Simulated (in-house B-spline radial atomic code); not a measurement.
# Cf⁴⁺: excited configurations

Aim: the energies of several excited configurations of Cf⁴⁺ above a reference configuration, each from its own self-consistent run.

Method: scalar-relativistic (spin-free one-electron X2C) TPSSh, spin-polarised, spherical density, exact exchange averaged over the configuration, Fermi nucleus, basis-set limit. Code: in-house B-spline radial atomic code version 1.

### 1 The system

| Quantity | Value |
| --- | --- |
| element | californium (Z = 98) |
| charge | +4 |
| electrons | 94 |
| configuration | [Rn] 5f8 |
| Hamiltonian | scalar-relativistic (X2C) |
| nucleus | Fermi, rms radius 5.843 fm |

Outer shells as boxes (Hund's rule):

[Rn] 5f8
```
[Rn] core
5f [↑↓][↑ ][↑ ][↑ ][↑ ][↑ ][↑ ]
```

Where spins are not typed, each open shell is filled with up spins first.

### 2 The reference configuration

The run's settings:

```ini
Z = 98
electrons = 94.0
configuration = [Rn] 5f8
hamiltonian = x2c
method = tpssh
spin_polarised = True
nucleus = fermi
rms_radius = 5.843482606682491
mass_number = 251
atomic_mass = 251.079587171
speed_of_light = 137.035999084
exact_exchange = averaged over the configuration
```

Started as:

```sh
$ python run_scf.py task.json out
```

One command runs all members of the session, one after another, from task.json.

The program writes no log. Results of the run, from its result record (rounded, main fields):

```text
{
  "status": "converged",
  "scf [iteration, energy, orbital gradient]": [
    [1, -32951.9021791, 0.17],
    [2, -32951.9103701, 0.00235],
    [3, -32951.9103921, 0.000858],
    [4, -32951.9103937, 0.00038],
    [5, -32951.910394, 4.38e-05],
    [6, -32951.910394, 1.59e-05],
    [7, -32951.910394, 3.39e-06],
    [8, -32951.910394, 1.59e-06],
    [9, -32951.910394, 8.22e-07]
  ],
  "energy [hartree]": {"total": -32951.910394, "kinetic": 41891.7028672, "nuclear": -86368.7186935, "coulomb": 12070.5018093, "exact_exchange": -53.714746981, "xc": -491.681630067},
  "orbitals [hartree, bohr; first row names the columns]": [
    ["name", "occ", "eps", "<r>", "<r^2>", "<1/r>", "r_max"],
    ["1s up", 1.0, -4962.1033, 0.011413, 0.00019085, 162.92, 0.0060996],
    ["1s down", 1.0, -4962.1034, 0.011413, 0.00019085, 162.92, 0.0060996],
    ["2s up", 1.0, -952.50292, 0.050874, 0.0031448, 39.414, 0.043438],
    ["2s down", 1.0, -952.50261, 0.050874, 0.0031447, 39.414, 0.043438],
    ["2p up", 3.0, -780.88472, 0.048392, 0.0028929, 27.033, 0.037064],
    ["2p down", 3.0, -780.88421, 0.048391, 0.0028928, 27.033, 0.037064],
    ["3s up", 1.0, -247.05123, 0.13352, 0.020579, 13.724, 0.12434],
    ["3s down", 1.0, -247.02005, 0.13351, 0.020576, 13.726, 0.12434],
    ["3p up", 3.0, -199.81586, 0.1386, 0.022424, 10.509, 0.12782],
    ["3p down", 3.0, -199.7808, 0.13859, 0.02242, 10.51, 0.12781],
    ["3d up", 5.0, -159.29854, 0.12775, 0.019079, 9.374, 0.10533],
    ["3d down", 5.0, -159.26795, 0.12774, 0.019075, 9.375, 0.10532],
    ["4s up", 1.0, -66.726056, 0.28869, 0.094247, 5.741, 0.27634],
    ["4s down", 1.0, -66.706525, 0.28874, 0.094274, 5.7389, 0.27637],
    ["4p up", 3.0, -51.202268, 0.31197, 0.11069, 4.639, 0.29658],
    ["4p down", 3.0, -51.187321, 0.312, 0.1107, 4.6378, 0.29663],
    ["4d up", 5.0, -35.918028, 0.3246, 0.12125, 4.0981, 0.30065],
    ["4d down", 5.0, -35.900044, 0.32458, 0.1212, 4.0976, 0.30071],
    ["5s up", 1.0, -16.6211, 0.59174, 0.39147, 2.5343, 0.56593],
    ["5s down", 1.0, -16.523944, 0.59019, 0.38944, 2.5441, 0.56508],
    ["5p up", 3.0, -11.662946, 0.66495, 0.49616, 2.0828, 0.62823],
    ["5p down", 3.0, -11.529528, 0.66275, 0.49303, 2.0924, 0.62667],
    ["4f up", 7.0, -20.789222, 0.31587, 0.11606, 3.7393, 0.25792],
    ["4f down", 7.0, -20.752772, 0.31586, 0.11602, 3.7387, 0.25808],
    ["5d up", 5.0, -6.5155809, 0.77204, 0.67617, 1.7263, 0.70478],
    ["5d down", 5.0, -6.3389514, 0.76969, 0.67272, 1.7345, 0.70192],
    ["6s up", 1.0, -3.7646352, 1.2723, 1.8039, 1.0752, 1.1783],
    ["6s down", 1.0, -3.6276182, 1.2865, 1.8449, 1.0592, 1.1847],
    ["6p up", 3.0, -2.492781, 1.5336, 2.6282, 0.84941, 1.3927],
    ["6p down", 3.0, -2.395536, 1.5593, 2.717, 0.83113, 1.4069],
    ["5f up", 7.0, -1.8861529, 1.0721, 1.3639, 1.2209, 0.85721],
    ["5f down", 1.0, -1.7276981, 1.0944, 1.4335, 1.2048, 0.85701]
  ],
  "sum_r [bohr^k]": {"-1": 935.5912, "1": 46.21804, "2": 45.23826}
}
```

Wall time 1.1 s (1 thread, shared host).

Meta-GGA runs start from a PBE run whose iterations are not counted.

### 3 Configuration [Xe] 4f13 5d10 5f8 6s2 6p6 7p1

Settings: those of step 2 with these lines changed.

```diff
@@ -2,3 +2,3 @@
 electrons = 94.0
-configuration = [Rn] 5f8
+configuration = [Xe] 4f13 5d10 5f8 6s2 6p6 7p1
 hamiltonian = x2c
```

Result record:

```text
{
  "status": "converged",
  "iterations": 9,
  "energy [hartree]": {"total": -32931.6617866, "kinetic": 41875.4711824, "nuclear": -86236.4027161, "coulomb": 11972.4070306, "exact_exchange": -53.3323606414, "xc": -489.804922814},
  "orbitals [hartree, bohr; first row names the columns]": [
    ["name", "occ", "eps", "<r>"],
    ["1s up", 1.0, -4963.4801, 0.011413],
    ["1s down", 1.0, -4963.4796, 0.011413],
    ["2s up", 1.0, -953.96406, 0.050877],
    ["2s down", 1.0, -953.9621, 0.050877],
    ["2p up", 3.0, -782.34108, 0.048395],
    ["2p down", 3.0, -782.33851, 0.048394],
    ["3s up", 1.0, -248.62691, 0.13352],
    ["3s down", 1.0, -248.54559, 0.1335],
    ["3p up", 3.0, -201.38999, 0.1386],
    ["3p down", 3.0, -201.29697, 0.13856],
    ["3d up", 5.0, -160.86876, 0.12775],
    ["3d down", 5.0, -160.78715, 0.12771],
    ["4s up", 1.0, -68.063127, 0.28799],
    ["4s down", 1.0, -67.961214, 0.28809],
    ["4p up", 3.0, -52.47584, 0.3109],
    ["4p down", 3.0, -52.382936, 0.31099],
    ["4d up", 5.0, -37.16112, 0.32291],
    ["4d down", 5.0, -37.061603, 0.323],
    ["5s up", 1.0, -17.340539, 0.58673],
    ["5s down", 1.0, -17.208089, 0.58556],
    ["5p up", 3.0, -12.29983, 0.65774],
    ["5p down", 3.0, -12.13755, 0.65607],
    ["4f up", 7.0, -22.084151, 0.3129],
    ["4f down", 6.0, -21.963349, 0.31312],
    ["5d up", 5.0, -7.0657063, 0.75878],
    ["5d down", 5.0, -6.8655875, 0.75737],
    ["5f up", 7.0, -2.2975372, 1.011],
    ["5f down", 1.0, -2.1210848, 1.0286],
    ["6s up", 1.0, -4.0868714, 1.2449],
    ["6s down", 1.0, -3.942359, 1.2594],
    ["6p up", 3.0, -2.7517096, 1.4866],
    ["6p down", 3.0, -2.6495174, 1.5093],
    ["7p up", 1.0, -1.038106, 3.2902]
  ],
  "sum_r [bohr^k]": {"-1": 934.2467, "1": 48.11323, "2": 54.22644},
  "energy_minus_base [hartree]": 20.2486075
}
```

It took 1 s on 1 thread, shared host.

energy_minus_base is the energy less that of the reference run.

### 4 Configuration [Xe] 4f13 5d10 5f8 6s2 6p6 7s1

Settings: those of step 3 with these lines changed.

```diff
@@ -2,3 +2,3 @@
 electrons = 94.0
-configuration = [Xe] 4f13 5d10 5f8 6s2 6p6 7p1
+configuration = [Xe] 4f13 5d10 5f8 6s2 6p6 7s1
 hamiltonian = x2c
```

Result record:

```text
{
  "status": "converged",
  "iterations": 9,
  "energy [hartree]": {"total": -32931.982982, "kinetic": 41876.2410662, "nuclear": -86242.42965, "coulomb": 11977.4156694, "exact_exchange": -53.3504397419, "xc": -489.859627891},
  "orbitals [hartree, bohr; first row names the columns]": [
    ["name", "occ", "eps", "<r>"],
    ["1s up", 1.0, -4963.4253, 0.011413],
    ["1s down", 1.0, -4963.424, 0.011413],
    ["2s up", 1.0, -953.91058, 0.050877],
    ["2s down", 1.0, -953.90813, 0.050877],
    ["2p up", 3.0, -782.28743, 0.048395],
    ["2p down", 3.0, -782.28484, 0.048394],
    ["3s up", 1.0, -248.57355, 0.13352],
    ["3s down", 1.0, -248.49199, 0.1335],
    ["3p up", 3.0, -201.33643, 0.1386],
    ["3p down", 3.0, -201.24343, 0.13856],
    ["3d up", 5.0, -160.81522, 0.12775],
    ["3d down", 5.0, -160.7336, 0.12771],
    ["4s up", 1.0, -68.009732, 0.28799],
    ["4s down", 1.0, -67.907493, 0.28808],
    ["4p up", 3.0, -52.422259, 0.3109],
    ["4p down", 3.0, -52.329223, 0.31099],
    ["4d up", 5.0, -37.107622, 0.32291],
    ["4d down", 5.0, -37.007898, 0.323],
    ["5s up", 1.0, -17.287214, 0.58673],
    ["5s down", 1.0, -17.154635, 0.58557],
    ["5p up", 3.0, -12.246369, 0.65779],
    ["5p down", 3.0, -12.084126, 0.65607],
    ["4f up", 7.0, -22.030656, 0.3129],
    ["4f down", 6.0, -21.909684, 0.31312],
    ["5d up", 5.0, -7.0127625, 0.75881],
    ["5d down", 5.0, -6.8121922, 0.75738],
    ["5f up", 7.0, -2.2455507, 1.0129],
    ["5f down", 1.0, -2.0681275, 1.0296],
    ["6s up", 1.0, -4.0355348, 1.2461],
    ["6s down", 1.0, -3.8893545, 1.26],
    ["6p up", 3.0, -2.7046709, 1.4945],
    ["6p down", 3.0, -2.598394, 1.5123],
    ["7s up", 1.0, -1.3320265, 2.7056]
  ],
  "sum_r [bohr^k]": {"-1": 934.3111, "1": 47.57762, "2": 50.56297},
  "energy_minus_base [hartree]": 19.927412
}
```

Wall time 1.1 s (1 thread, shared host).

Radial density 4πr²n(r) and radial functions P(r) = rR(r):

```
r (bohr)      4πr²n  4f down  5f down
 0.00160      81.07   0.0000   0.0000
 0.00252      114.0   0.0000   0.0000
 0.00399      145.0   0.0000   0.0000
 0.00630      157.9   0.0001   0.0000
 0.00995      142.4   0.0006   0.0002
  0.0157      125.4   0.0029   0.0011
  0.0248      160.1   0.0136   0.0054
  0.0392      196.6   0.0582   0.0230
  0.0619      156.4   0.2141   0.0842
  0.0979      186.6   0.6332   0.2442
   0.155      139.6   1.3589   0.4926
   0.244      137.1   1.8785   0.5377
   0.386      78.37   1.4597  -0.0306
   0.609      49.17   0.5316  -0.8650
   0.963      26.06   0.0678  -1.0310
    1.52      10.08   0.0021  -0.5864
    2.40      1.660   0.0000  -0.1692
    3.79     0.1853   0.0000  -0.0187
    5.99   0.002247   0.0000  -0.0004
    9.47  3.009e-07   0.0000   0.0000
```

Clear maxima of the radial density (full grid of the record): 0.0063, 0.039, 0.098, 0.24 bohr.

X-ray form factor of the spherical density:

```
sinθ/λ (1/Å)  f (electrons)
           0         94.000
         0.1         90.547
         0.2         82.564
         0.3         73.620
         0.4         65.496
         0.6         53.109
         0.8         44.476
           1         38.042
         1.4         28.887
         1.8         22.274
         2.5         15.472
           4          9.926
           6          5.670
```

### 5 Configuration [Xe] 4f14 5d10 5f9 6s2 6p5

Settings: those of step 4 with these lines changed.

```diff
@@ -2,3 +2,3 @@
 electrons = 94.0
-configuration = [Xe] 4f13 5d10 5f8 6s2 6p6 7s1
+configuration = [Xe] 4f14 5d10 5f9 6s2 6p5
 hamiltonian = x2c
```

Result record:

```text
{
  "status": "converged",
  "iterations": 9,
  "energy [hartree]": {"total": -32951.2198695, "kinetic": 41890.0625629, "nuclear": -86376.7266175, "coulomb": 12080.9325314, "exact_exchange": -53.6660300728, "xc": -491.822316168},
  "orbitals [hartree, bohr; first row names the columns]": [
    ["name", "occ", "eps", "<r>"],
    ["1s up", 1.0, -4962.0176, 0.011413],
    ["1s down", 1.0, -4962.0154, 0.011413],
    ["2s up", 1.0, -952.3943, 0.050874],
    ["2s down", 1.0, -952.39317, 0.050874],
    ["2p up", 3.0, -780.77765, 0.048391],
    ["2p down", 3.0, -780.77555, 0.048391],
    ["3s up", 1.0, -246.9194, 0.13352],
    ["3s down", 1.0, -246.89313, 0.13351],
    ["3p up", 3.0, -199.68387, 0.1386],
    ["3p down", 3.0, -199.65423, 0.13859],
    ["3d up", 5.0, -159.1674, 0.12775],
    ["3d down", 5.0, -159.14163, 0.12774],
    ["4s up", 1.0, -66.597768, 0.2887],
    ["4s down", 1.0, -66.580041, 0.28874],
    ["4p up", 3.0, -51.075021, 0.31198],
    ["4p down", 3.0, -51.060902, 0.312],
    ["4d up", 5.0, -35.790521, 0.32461],
    ["4d down", 5.0, -35.774052, 0.32458],
    ["5s up", 1.0, -16.489912, 0.5919],
    ["5s down", 1.0, -16.406945, 0.59073],
    ["5p up", 3.0, -11.534726, 0.66554],
    ["5p down", 3.0, -11.423719, 0.66381],
    ["4f up", 7.0, -20.658274, 0.3159],
    ["4f down", 7.0, -20.626989, 0.31588],
    ["5d up", 5.0, -6.3971639, 0.77436],
    ["5d down", 5.0, -6.2495987, 0.77154],
    ["5f up", 7.0, -1.8036342, 1.0933],
    ["5f down", 2.0, -1.6586693, 1.1077],
    ["6s up", 1.0, -3.7123608, 1.2814],
    ["6s down", 1.0, -3.5586184, 1.2899],
    ["6p up", 3.0, -2.4631926, 1.5466],
    ["6p down", 2.0, -2.3435694, 1.57]
  ],
  "sum_r [bohr^k]": {"-1": 935.6728, "1": 46.02899, "2": 44.74955},
  "energy_minus_base [hartree]": 0.690524556
}
```

It took 0.95 s on 1 thread, shared host.

### 6 Configuration [Xe] 4f14 5d9 5f8 6s2 6p6 7d1

Settings: those of step 5 with these lines changed.

```diff
@@ -2,3 +2,3 @@
 electrons = 94.0
-configuration = [Xe] 4f14 5d10 5f9 6s2 6p5
+configuration = [Xe] 4f14 5d9 5f8 6s2 6p6 7d1
 hamiltonian = x2c
```

Result record:

```text
{
  "status": "converged",
  "iterations": 9,
  "energy [hartree]": {"total": -32946.06666, "kinetic": 41886.4583962, "nuclear": -86306.3671539, "coulomb": 12018.3309864, "exact_exchange": -53.5564781524, "xc": -490.932410567},
  "orbitals [hartree, bohr; first row names the columns]": [
    ["name", "occ", "eps", "<r>"],
    ["1s up", 1.0, -4962.7484, 0.011413],
    ["1s down", 1.0, -4962.7484, 0.011413],
    ["2s up", 1.0, -953.15704, 0.050874],
    ["2s down", 1.0, -953.14672, 0.050874],
    ["2p up", 3.0, -781.53929, 0.048391],
    ["2p down", 3.0, -781.52931, 0.048391],
    ["3s up", 1.0, -247.66956, 0.13352],
    ["3s down", 1.0, -247.63165, 0.13351],
    ["3p up", 3.0, -200.43401, 0.13859],
    ["3p down", 3.0, -200.39106, 0.13858],
    ["3d up", 5.0, -159.92234, 0.12775],
    ["3d down", 5.0, -159.88002, 0.12773],
    ["4s up", 1.0, -67.330385, 0.28866],
    ["4s down", 1.0, -67.299461, 0.28873],
    ["4p up", 3.0, -51.803873, 0.31193],
    ["4p down", 3.0, -51.779441, 0.31196],
    ["4d up", 5.0, -36.519695, 0.32453],
    ["4d down", 5.0, -36.489266, 0.32453],
    ["5s up", 1.0, -17.197015, 0.59081],
    ["5s down", 1.0, -17.044167, 0.58884],
    ["5p up", 3.0, -12.221703, 0.66287],
    ["5p down", 3.0, -12.021827, 0.66058],
    ["4f up", 7.0, -21.390218, 0.31575],
    ["4f down", 7.0, -21.339916, 0.31567],
    ["5d up", 5.0, -7.0436283, 0.7662],
    ["5d down", 4.0, -6.8093588, 0.76485],
    ["5f up", 7.0, -2.3309789, 1.0259],
    ["5f down", 1.0, -2.1292845, 1.0498],
    ["6s up", 1.0, -4.1411684, 1.2491],
    ["6s down", 1.0, -3.9877157, 1.2654],
    ["6p up", 3.0, -2.808526, 1.4881],
    ["6p down", 3.0, -2.7025161, 1.5141],
    ["7d up", 1.0, -0.73630669, 4.3066]
  ],
  "sum_r [bohr^k]": {"-1": 934.957, "1": 49.00437, "2": 62.8199},
  "energy_minus_base [hartree]": 5.84373402
}
```

Run time: 1.1 s. Hardware: 1 thread, shared host.

### 7 Run with [Rn] 5f7 6d1

Settings: those of step 6 with these lines changed.

```diff
@@ -2,3 +2,3 @@
 electrons = 94.0
-configuration = [Xe] 4f14 5d9 5f8 6s2 6p6 7d1
+configuration = [Rn] 5f7 6d1
 hamiltonian = x2c
```

Result record:

```text
{
  "status": "converged",
  "iterations": 9,
  "energy [hartree]": {"total": -32951.4761288, "kinetic": 41891.8708033, "nuclear": -86347.7499095, "coulomb": 12049.5592457, "exact_exchange": -53.7189281184, "xc": -491.437340156},
  "orbitals [hartree, bohr; first row names the columns]": [
    ["name", "occ", "eps", "<r>"],
    ["1s up", 1.0, -4962.3205, 0.011413],
    ["1s down", 1.0, -4962.3208, 0.011413],
    ["2s up", 1.0, -952.73311, 0.050875],
    ["2s down", 1.0, -952.73161, 0.050875],
    ["2p up", 3.0, -781.11409, 0.048392],
    ["2p down", 3.0, -781.11244, 0.048392],
    ["3s up", 1.0, -247.30254, 0.13352],
    ["3s down", 1.0, -247.26423, 0.13351],
    ["3p up", 3.0, -200.06754, 0.1386],
    ["3p down", 3.0, -200.02441, 0.13859],
    ["3d up", 5.0, -159.54912, 0.12776],
    ["3d down", 5.0, -159.51093, 0.12774],
    ["4s up", 1.0, -66.973212, 0.28868],
    ["4s down", 1.0, -66.948617, 0.28874],
    ["4p up", 3.0, -51.448082, 0.31196],
    ["4p down", 3.0, -51.42917, 0.31199],
    ["4d up", 5.0, -36.164142, 0.3246],
    ["4d down", 5.0, -36.141152, 0.32456],
    ["5s up", 1.0, -16.870751, 0.5915],
    ["5s down", 1.0, -16.748457, 0.58964],
    ["5p up", 3.0, -11.908259, 0.66418],
    ["5p down", 3.0, -11.742167, 0.66163],
    ["4f up", 7.0, -21.038892, 0.31584],
    ["4f down", 7.0, -20.99341, 0.31581],
    ["5d up", 5.0, -6.7490713, 0.76936],
    ["5d down", 5.0, -6.5315103, 0.76663],
    ["6s up", 1.0, -3.9219529, 1.2607],
    ["6s down", 1.0, -3.7459567, 1.2737],
    ["6p up", 3.0, -2.6203649, 1.5121],
    ["6p down", 3.0, -2.4815264, 1.5361],
    ["5f up", 7.0, -2.0787584, 1.0472],
    ["6d up", 1.0, -1.3873129, 2.065]
  ],
  "sum_r [bohr^k]": {"-1": 935.378, "1": 46.82025, "2": 47.51554},
  "energy_minus_base [hartree]": 0.434265288
}
```

Wall time 0.9 s (1 thread, shared host).

### 8 Run with [Xe] 4f14 5d10 5f8 6s2 6p5 6f1

Settings: those of step 7 with these lines changed.

```diff
@@ -2,3 +2,3 @@
 electrons = 94.0
-configuration = [Rn] 5f7 6d1
+configuration = [Xe] 4f14 5d10 5f8 6s2 6p5 6f1
 hamiltonian = x2c
```

Result record:

```text
{
  "status": "converged",
  "iterations": 9,
  "energy [hartree]": {"total": -32950.0778455, "kinetic": 41889.5447238, "nuclear": -86340.0460188, "coulomb": 12045.4165818, "exact_exchange": -53.6391536752, "xc": -491.353978655},
  "orbitals [hartree, bohr; first row names the columns]": [
    ["name", "occ", "eps", "<r>"],
    ["1s up", 1.0, -4962.3961, 0.011413],
    ["1s down", 1.0, -4962.3938, 0.011413],
    ["2s up", 1.0, -952.78401, 0.050874],
    ["2s down", 1.0, -952.78275, 0.050874],
    ["2p up", 3.0, -781.16681, 0.048391],
    ["2p down", 3.0, -781.16449, 0.048391],
    ["3s up", 1.0, -247.32409, 0.13352],
    ["3s down", 1.0, -247.2907, 0.13351],
    ["3p up", 3.0, -200.08888, 0.1386],
    ["3p down", 3.0, -200.05123, 0.13859],
    ["3d up", 5.0, -159.57157, 0.12775],
    ["3d down", 5.0, -159.5388, 0.12774],
    ["4s up", 1.0, -66.997942, 0.28869],
    ["4s down", 1.0, -66.975773, 0.28874],
    ["4p up", 3.0, -51.474016, 0.31197],
    ["4p down", 3.0, -51.456467, 0.31199],
    ["4d up", 5.0, -36.189656, 0.3246],
    ["4d down", 5.0, -36.169031, 0.32456],
    ["5s up", 1.0, -16.891929, 0.59174],
    ["5s down", 1.0, -16.786458, 0.59024],
    ["5p up", 3.0, -11.933937, 0.66497],
    ["5p down", 3.0, -11.792581, 0.66281],
    ["4f up", 7.0, -21.060571, 0.31587],
    ["4f down", 7.0, -21.020932, 0.31584],
    ["5d up", 5.0, -6.7870048, 0.77188],
    ["5d down", 5.0, -6.6004823, 0.76873],
    ["5f up", 7.0, -2.1480912, 1.0583],
    ["5f down", 1.0, -1.9663703, 1.0713],
    ["6s up", 1.0, -4.0216787, 1.2638],
    ["6s down", 1.0, -3.8378178, 1.2737],
    ["6p up", 3.0, -2.7251326, 1.5095],
    ["6p down", 2.0, -2.5808356, 1.5332],
    ["6f up", 1.0, -0.68793194, 3.6977]
  ],
  "sum_r [bohr^k]": {"-1": 935.2994, "1": 48.08567, "2": 56.89281},
  "energy_minus_base [hartree]": 1.83254851
}
```

Wall time 0.99 s (1 thread, shared host).

### 9 Energies above the reference

| net move | configuration | 2|M_S|+1 | energy above the reference (eV) | largest <r> (bohr) |
| --- | --- | --- | --- | --- |
| 5f → 6d | [Rn] 5f7 6d1 | 9 | 11.817 | 2.06 |
| 6p → 5f | [Xe] 4f14 5d10 5f9 6s2 6p5 | 7 | 18.790 | 1.57 |
| 6p → 6f | [Xe] 4f14 5d10 5f8 6s2 6p5 6f1 | 9 | 49.866 | 3.70 |
| 5d → 7d | [Xe] 4f14 5d9 5f8 6s2 6p6 7d1 | 9 | 159.02 | 4.31 |
| 4f → 7s | [Xe] 4f13 5d10 5f8 6s2 6p6 7s1 | 9 | 542.25 | 2.71 |
| 4f → 7p | [Xe] 4f13 5d10 5f8 6s2 6p6 7p1 | 9 | 550.99 | 3.29 |

**Reading.** The lowest of them is 5f → 6d at 11.817 eV and the highest 4f → 7p at 550.99 eV. 3 of them lie more than 60 % above minus the reference's highest level (47.013 eV), in the range where a state can decay by emitting an electron. Two partly filled shells share a symmetry and can mix in the average, which may lower the energy, for: 4f → 7s; 4f → 7p. The reference has 2|M_S|+1 = 7; 5 of the configurations differ from it in spin. These are spherical averages at the typed spins, not spectroscopic levels.
